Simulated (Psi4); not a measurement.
# wB97X-V/def2-SVP (core potential) run of CH3ClFIn (SMILES [CH3][In]([F])[Cl])

Aim: the vertical ionisation energy of CH3ClFIn at wB97X-V/def2-SVP (core potential), from 2 runs. 

The calculation is run with Psi4 1.11.

6 further runs of the same task are left out: 5 that didn't finish, 1 set aside as unsound or not needed. Runs told in other sessions of the task aren't counted.

**1. The system as given**

CH3ClFIn has 7 atoms, charge 0, and is taken as a singlet. SMILES: `[CH3][In]([F])[Cl]`. Geometry: relaxed at PBE0-D4/def2-TZVP.

Bond lengths: C1–In2 2.122 Å, In2–F3 1.947 Å, In2–Cl4 2.316 Å, C1–H5 1.089 Å, C1–H6 1.090 Å, C1–H7 1.088 Å. Angles: C1–In2–F3 121.8°, C1–In2–Cl4 129.4°, F3–In2–Cl4 108.8°, In2–C1–H5 109.1°, In2–C1–H6 108.9°, In2–C1–H7 109.1°, H5–C1–H6 109.2°, H5–C1–H7 110.4°, H6–C1–H7 110.2°.

**2. The energy at wB97X-V/def2-SVP (core potential)**

calc.dat

```
memory 2200 mb

molecule {
  0 1
  C     -0.390800     0.951400     0.427300
  In     0.391000    -0.846100    -0.384300
  F      2.306000    -1.125500    -0.600500
  Cl    -0.728400    -2.728700    -1.135500
  H     -1.112900     1.373000    -0.270800
  H     -0.891300     0.725700     1.368500
  H      0.426300     1.650400     0.595200
  units angstrom
  symmetry c1
}

set globals {
  reference            rks
  puream               true
  e_convergence        1e-09
  d_convergence        1e-08
  scf_type             pk
  dft_radial_points    99
  dft_spherical_points 590
}

energy_value, wavefunction = energy("wb97x-v/def2-SVP", return_wfn=True)
```

The run is started by

```console
$ psi4 -n 1 calc.dat calc.out
```

calc.out, shortened:

```text
[...]
    !!!  WARNING: ECP capability is in beta. Please check occupations closely.  !!!
[...]
  Running in c1 symmetry.
[...]
  Nuclear repulsion =  240.938696889581763
[...]
  Multiplicity = 1
[...]
  Nalpha       = 28
  Nbeta        = 28
[...]
    Number of basis functions: 87
[...]
   @RKS iter   1:  -789.54139927989092   -1.50762e+00   7.97890e-03 DIIS/ADIIS
[...]
   @RKS iter  12:  -789.77270849790420   -4.20641e-12   3.76077e-09 DIIS
[...]
    Orbital Energies [Eh]
    ---------------------
    Doubly Occupied:
       1A   -101.471068     2A    -24.689269     3A    -10.314398
       4A     -9.534773     5A     -7.294150     6A     -7.288461
       7A     -7.287775     8A     -4.815973     9A     -3.232477
      10A     -3.222778    11A     -3.219781    12A     -1.196153
      13A     -0.950655    14A     -0.922980    15A     -0.915892
      16A     -0.913781    17A     -0.908390    18A     -0.878598
      19A     -0.827493    20A     -0.546801    21A     -0.542059
      22A     -0.540703    23A     -0.469162    24A     -0.462051
      25A     -0.458628    26A     -0.419003    27A     -0.415954
      28A     -0.401760
[...]
  @RKS Final Energy:  -789.77270849790420
   => Energetics <=
    Nuclear Repulsion Energy =            240.9386968895817631
    One-Electron Energy =               -1643.4410555425338316
    Two-Electron Energy =                 657.2494783930507083
    DFT Exchange-Correlation Energy =     -44.7433029261136923
    Empirical Dispersion Energy =           0.0000000000000000
    VV10 Nonlocal Energy =                  0.2234746881108759
    Total Energy =                       -789.7727084979042047
[...]
 Multipole Moments:
 ------------------------------------------------------------------------------------
     Multipole            Electronic (a.u.)      Nuclear  (a.u.)        Total (a.u.)
 ------------------------------------------------------------------------------------
 L = 1.  Multiply by 2.5417464519 to convert [e a0] to [Debye]
 Dipole X            :          8.1107109           -8.8707144           -0.7600035
 Dipole Y            :          9.3327909           -8.0893704            1.2434205
 Dipole Z            :          3.5779332           -3.0043028            0.5736303
 Magnitude           :                                                    1.5661263
[...]
```

It took 1.7 min on 1 thread of AMD EPYC 7R32 (Zen 2), shared host; peak memory 1.1 GiB.

**3. The doublet cation at the same level**

ch3clfin.json

```json
{
 "schema_name": "qcschema_input",
 "schema_version": 1,
 "molecule": {
  "schema_name": "qcschema_molecule",
  "schema_version": 2,
  "symbols": ["C", "In", "F", "Cl", "H", "H", "H"],
  "geometry": [-0.73850497, 1.79788543, 0.80747997, 0.73888291, -1.59889727, -0.72622175, 4.35770844, -2.12688675, -1.13478054, -1.37647651, -5.15649568, -2.14578401, -2.1030762, 2.59459397, -0.51173783, -1.68431289, 1.37137425, 2.5860902, 0.80559025, 3.118804, 1.12476499],
  "molecular_charge": 1,
  "molecular_multiplicity": 2,
  "fix_symmetry": "c1"
 },
 "driver": "energy",
 "model": {
  "method": "wb97x-v",
  "basis": "def2-SVP"
 },
 "keywords": {
  "reference": "uks",
  "puream": true,
  "e_convergence": 1e-09,
  "d_convergence": 1e-08,
  "scf_type": "pk",
  "dft_radial_points": 99,
  "dft_spherical_points": 590,
  "maxiter": 100
 }
}
```

The run is started by

```console
$ psi4 --qcschema ch3clfin.json -n 1 --memory 2200MB
```

stdout, shortened:

```text
[...]
  Running in c1 symmetry.
[...]
  Nuclear repulsion =  240.938697026497664
[...]
  Multiplicity = 2
[...]
  Nalpha       = 28
  Nbeta        = 27
[...]
    Number of basis functions: 87
[...]
   @UKS iter   1:  -789.10274472757442   -1.11891e+00   7.92922e-03 DIIS/ADIIS
[...]
   @UKS iter  26:  -789.36361188238459   -1.76215e-11   8.48545e-09 DIIS
[...]
   @S^2 Observed:                7.760355079E-01
[...]
    Orbital Energies [Eh]
    ---------------------
    Alpha Occupied:
       1A   -101.751433     2A    -24.909072     3A    -10.559374
       4A     -9.813562     5A     -7.578547     6A     -7.567101
       7A     -7.563973     8A     -5.059678     9A     -3.472344
      10A     -3.469278    11A     -3.464059    12A     -1.411138
      13A     -1.210114    14A     -1.171576    15A     -1.157653
      16A     -1.152815    17A     -1.147247    18A     -1.132461
      19A     -1.063633    20A     -0.781016    21A     -0.768303
      22A     -0.765675    23A     -0.703784    24A     -0.694714
      25A     -0.673709    26A     -0.663165    27A     -0.660993
      28A     -0.655498
    Alpha Virtual:
[...]
  @UKS Final Energy:  -789.36361188238459
   => Energetics <=
    Nuclear Repulsion Energy =            240.9386970264976640
    One-Electron Energy =               -1629.8744420313773844
    Two-Electron Energy =                 643.9033820175822029
    DFT Exchange-Correlation Energy =     -44.5522150823174599
    Empirical Dispersion Energy =           0.0000000000000000
    VV10 Nonlocal Energy =                  0.2209661872303743
    Total Energy =                       -789.3636118823845891
  UHF NO Occupations:
  HONO-2 :   26  A 1.9990962
  HONO-1 :   27  A 1.9883102
[...]
 Multipole Moments:
 ------------------------------------------------------------------------------------
     Multipole            Electronic (a.u.)      Nuclear  (a.u.)        Total (a.u.)
 ------------------------------------------------------------------------------------
 L = 1.  Multiply by 2.5417464519 to convert [e a0] to [Debye]
 Dipole X            :          7.3052517           -8.8707143           -1.5654627
 Dipole Y            :          9.5540830           -8.0893705            1.4647125
 Dipole Z            :          3.7143854           -3.0043028            0.7100826
 Magnitude           :                                                    2.2583785
[...]
```

The result, in JSON:

```text
{
 "driver": "energy",
 "model": {
  "method": "wb97x-v",
  "basis": "def2-SVP"
 },
 "success": true,
 "return_result": -789.3636118823846,
 "properties": {
  "calcinfo_nbasis": 87,
  "calcinfo_nmo": 87,
  "calcinfo_nalpha": 28,
  "calcinfo_nbeta": 27,
  "calcinfo_natom": 7,
  "nuclear_repulsion_energy": 240.93869702649766,
  "return_energy": -789.3636118823846,
  "scf_one_electron_energy": -1629.8744420313774,
  "scf_two_electron_energy": 643.9033820175822,
  "scf_vv10_energy": 0.22096618723037434,
  "scf_xc_energy": -44.55221508231746,
  "scf_dipole_moment": [-1.565462651133931, 1.4647124941197767, 0.710082582256649],
  "scf_total_energy": -789.3636118823846,
  "scf_iterations": 26
 }
}
```

Run time: 3.7 min. Hardware: 1 thread of AMD EPYC 7R32 (Zen 2), shared host; peak memory 1.1 GiB.

**4. What came out**

At wB97X-V/def2-SVP (core potential):

| quantity | value |
| --- | --- |
| singlet CH3ClFIn: total energy | -789.77271 Eh |
| singlet CH3ClFIn: dipole moment | 3.98 D |
| singlet CH3ClFIn: HOMO energy | -10.93 eV |
| singlet CH3ClFIn: LUMO energy | 0.67 eV |
| singlet CH3ClFIn: HOMO–LUMO gap | 11.60 eV |
| doublet cation: total energy | -789.36361 Eh |
| doublet cation: HOMO energy (highest over α and β) | -16.80 eV |
| doublet cation: LUMO energy (lowest over α and β) | -11.30 eV |
| doublet cation: ⟨S²⟩ | 0.776 |
| vertical ionisation energy (to the doublet cation) | 11.132 eV |

**Reading.** Removing an electron at fixed nuclei costs 11.13 eV (1074 kJ/mol). The negative HOMO energy of the first species, 10.93 eV, lies 0.20 eV below that difference.
